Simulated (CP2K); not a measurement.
**RuO4 (ruthenium tetroxide) at PM6**

What is the vertical singlet–triplet gap of RuO4 (ruthenium tetroxide) at PM6? 

The results are computed with CP2K 2026.2.

5 further runs of the same task are left out: 1 that didn't finish, 4 set aside as unsound or not needed. Runs told in other sessions of the task aren't counted.

## Step 1: The system as given

RuO4: 5 atoms, total charge 0, spin state singlet. As SMILES, `[O]=[Ru](=[O])(=[O])=[O]`. The shape is that of a PBE0-D4/def2-TZVP optimisation.

Bond lengths: O1–Ru2 1.663 Å, Ru2–O3 1.663 Å, Ru2–O4 1.663 Å, Ru2–O5 1.663 Å. Angles: O1–Ru2–O3 109.5°, O1–Ru2–O4 109.5°, O1–Ru2–O5 109.5°, O3–Ru2–O4 109.5°, O3–Ru2–O5 109.5°, O4–Ru2–O5 109.5°.

## Step 2: A single-point energy at PM6

gas.inp reads:

```
&GLOBAL
  PROJECT gas
  RUN_TYPE ENERGY
  PRINT_LEVEL MEDIUM
&END GLOBAL

&FORCE_EVAL
  METHOD QUICKSTEP
  &DFT
    &QS
      METHOD PM6
      EPS_DEFAULT 1.0E-10
      &SE
        &COULOMB
          CUTOFF [angstrom] 50
          RC_RANGE [angstrom] 0
        &END COULOMB
        &EXCHANGE
          CUTOFF [angstrom] 50
          RC_RANGE [angstrom] 0
        &END EXCHANGE
      &END SE
    &END QS
    &POISSON
      PERIODIC NONE
      POISSON_SOLVER ANALYTIC
    &END POISSON
    &SCF
      SCF_GUESS ATOMIC
      EPS_SCF 1.0E-07
      MAX_SCF 30
      &OT
        MINIMIZER DIIS
        PRECONDITIONER FULL_ALL
      &END OT
      &OUTER_SCF
        EPS_SCF 1.0E-07
        MAX_SCF 5
      &END OUTER_SCF
    &END SCF
    &PRINT
      &MOMENTS
        PERIODIC F
        REFERENCE COM
        MAX_MOMENT 1
      &END MOMENTS
      &MO_CUBES
        NLUMO 1
        NHOMO -1
        WRITE_CUBE F
      &END MO_CUBES
      &HIRSHFELD OFF
      &END HIRSHFELD
    &END PRINT
  &END DFT
  &SUBSYS
    &CELL
      ABC 10.3 10.5 10.7
      PERIODIC NONE
    &END CELL
    &COORD
      SCALED T
      O    0.39608738   0.43853333   0.62664019
      Ru   0.47763107   0.46583810   0.49520093
      O    0.61347573   0.38023810   0.49491121
      O    0.38652427   0.42481905   0.37335981
      O    0.51443689   0.61976190   0.48589252
    &END COORD
  &END SUBSYS
&END FORCE_EVAL
```

Launch:

```bash
$ OMP_NUM_THREADS=1 cp2k.psmp -i gas.inp -o gas.out
```

The log of the run, cut to the lines that bear on the results:

```text
CP2K| version string:                                       CP2K version 2026.2
[...]
 GLOBAL| Method name                                                        CP2K
[...]
 GLOBAL| Run type                                                         ENERGY
[...]
                             - Atoms:                                          5
[...]
                             - Spherical basis functions:                     25
[...]
 Number of electrons:                                                         32
[...]
     1 OT DIIS     0.15E+00    0.0     0.32317362       -45.9250751346 -4.59E+01
[...]
     6 OT DIIS     0.15E+00    0.0     0.00000007       -49.8524043381 -1.26E-11
  *** SCF run converged in     6 steps ***
  Core-core repulsion energy [eV]:                           2049.74767263702824
  Core Hamiltonian energy [eV]:                             -2352.75743872338307
  Two-electron integral energy [eV]:                        -2107.08628906214835
  Electronic energy [eV]:                                   -3406.30058325445725
  Total energy [eV]:                                        -1356.55291061742878
  Atomic reference energy [eV]:                              1355.80789780076680
  Heat of formation [kcal/mol]:                               -17.18040505521214
[...]
 SE_DIPOLE| Moment [Debye]         -0.00004486       0.00015571      -0.00019160
 SE_DIPOLE| Derivative [a.u.]       0.00000000       0.00000000       0.00000000
 *** WARNING in qs_scf_post_se.F:140 :: Printing of MO cube files not ***
 *** implemented for Semi-Empirical method.                           ***
 ENERGY| Total FORCE_EVAL ( QS ) energy [hartree]            -49.852404338141795
[...]
```

Wall time 0.58 s (1 thread of Arm Neoverse V1, shared host).

## Step 3: The triplet, same level

calc.inp reads:

```
&GLOBAL
  PROJECT calc
  RUN_TYPE ENERGY
  PRINT_LEVEL MEDIUM
&END GLOBAL

&FORCE_EVAL
  METHOD QUICKSTEP
  &DFT
    CHARGE 0
    MULTIPLICITY 3
    LSD T
    ! Quickstep
    &QS
      METHOD PM6
      EPS_DEFAULT 1.0E-10
      &SE
        &COULOMB
          CUTOFF [angstrom] 50
          RC_RANGE [angstrom] 0
        &END COULOMB
        &EXCHANGE
          CUTOFF [angstrom] 50
          RC_RANGE [angstrom] 0
        &END EXCHANGE
      &END SE
    &END QS
    ! isolated system
    &POISSON
      PERIODIC NONE
      POISSON_SOLVER ANALYTIC
    &END POISSON
    &SCF
      SCF_GUESS ATOMIC
      EPS_SCF 1.0E-07
      MAX_SCF 30
      &OT ON
        MINIMIZER DIIS
        PRECONDITIONER FULL_ALL
      &END OT
      &OUTER_SCF
        EPS_SCF 1.0E-07
        MAX_SCF 5
      &END OUTER_SCF
    &END SCF
    ! extra output
    &PRINT
      &MOMENTS
        PERIODIC F
        REFERENCE COM
        MAX_MOMENT 1
      &END MOMENTS
      &MO_CUBES
        NLUMO 1
        NHOMO -1
        WRITE_CUBE F
      &END MO_CUBES
      &HIRSHFELD OFF
      &END HIRSHFELD
    &END PRINT
  &END DFT
  &SUBSYS
    ! vacuum box
    &CELL
      ABC [angstrom] 10.3 10.5 10.7
      PERIODIC NONE
    &END CELL
    &COORD
      SCALED T
      O    0.39608738   0.43853333   0.62664019
      Ru   0.47763107   0.46583810   0.49520093
      O    0.61347573   0.38023810   0.49491121
      O    0.38652427   0.42481905   0.37335981
      O    0.51443689   0.61976190   0.48589252
    &END COORD
  &END SUBSYS
&END FORCE_EVAL
```

Launch:

```bash
$ OMP_NUM_THREADS=1 cp2k.psmp calc.inp > calc.out
```

The log of the run, cut to the lines that bear on the results:

```text
CP2K| version string:                                       CP2K version 2026.2
[...]
 GLOBAL| Method name                                                        CP2K
[...]
 GLOBAL| Run type                                                         ENERGY
[...]
                             - Atoms:                                          5
[...]
                             - Spherical basis functions:                     25
[...]
 Number of electrons:                                                         17
[...]
     1 OT DIIS     0.15E+00    0.0     0.14915117       -45.9336405178 -4.59E+01
[...]
    23 OT DIIS     0.15E+00    0.0     0.00000007       -49.7297590266 -2.06E-11
  *** SCF run converged in    23 steps ***
  Core-core repulsion energy [eV]:                           2049.74767263702824
  Core Hamiltonian energy [eV]:                             -2336.46311219056724
  Two-electron integral energy [eV]:                        -2133.00024482553044
  Electronic energy [eV]:                                   -3402.96323460333224
  Total energy [eV]:                                        -1353.21556196630399
  Atomic reference energy [eV]:                              1355.80789780076680
  Heat of formation [kcal/mol]:                                59.78068924338512
[...]
 SE_DIPOLE| Moment [Debye]          0.66996256      -1.94493716      -1.90458435
 SE_DIPOLE| Derivative [a.u.]       0.00000000       0.00000000       0.00000000
 *** WARNING in qs_scf_post_se.F:140 :: Printing of MO cube files not ***
 *** implemented for Semi-Empirical method.                           ***
 ENERGY| Total FORCE_EVAL ( QS ) energy [hartree]            -49.729759026579643
[...]
```

It took 1.5 s on 1 thread of Arm Neoverse V1, shared host.

## Step 4: Results

At PM6:

| quantity | value |
| --- | --- |
| singlet: total energy | -49.85240 Eh |
| singlet: dipole moment | 0.00 D |
| singlet: heat of formation | -17.2 kcal/mol |
| triplet: total energy | -49.72976 Eh |
| triplet: dipole moment | 2.80 D |
| triplet: heat of formation | 59.8 kcal/mol |
| vertical energy of the triplet above the singlet | 3.337 eV |

**Reading.** At this shape the triplet lies 3.34 eV (322 kJ/mol) above the singlet.
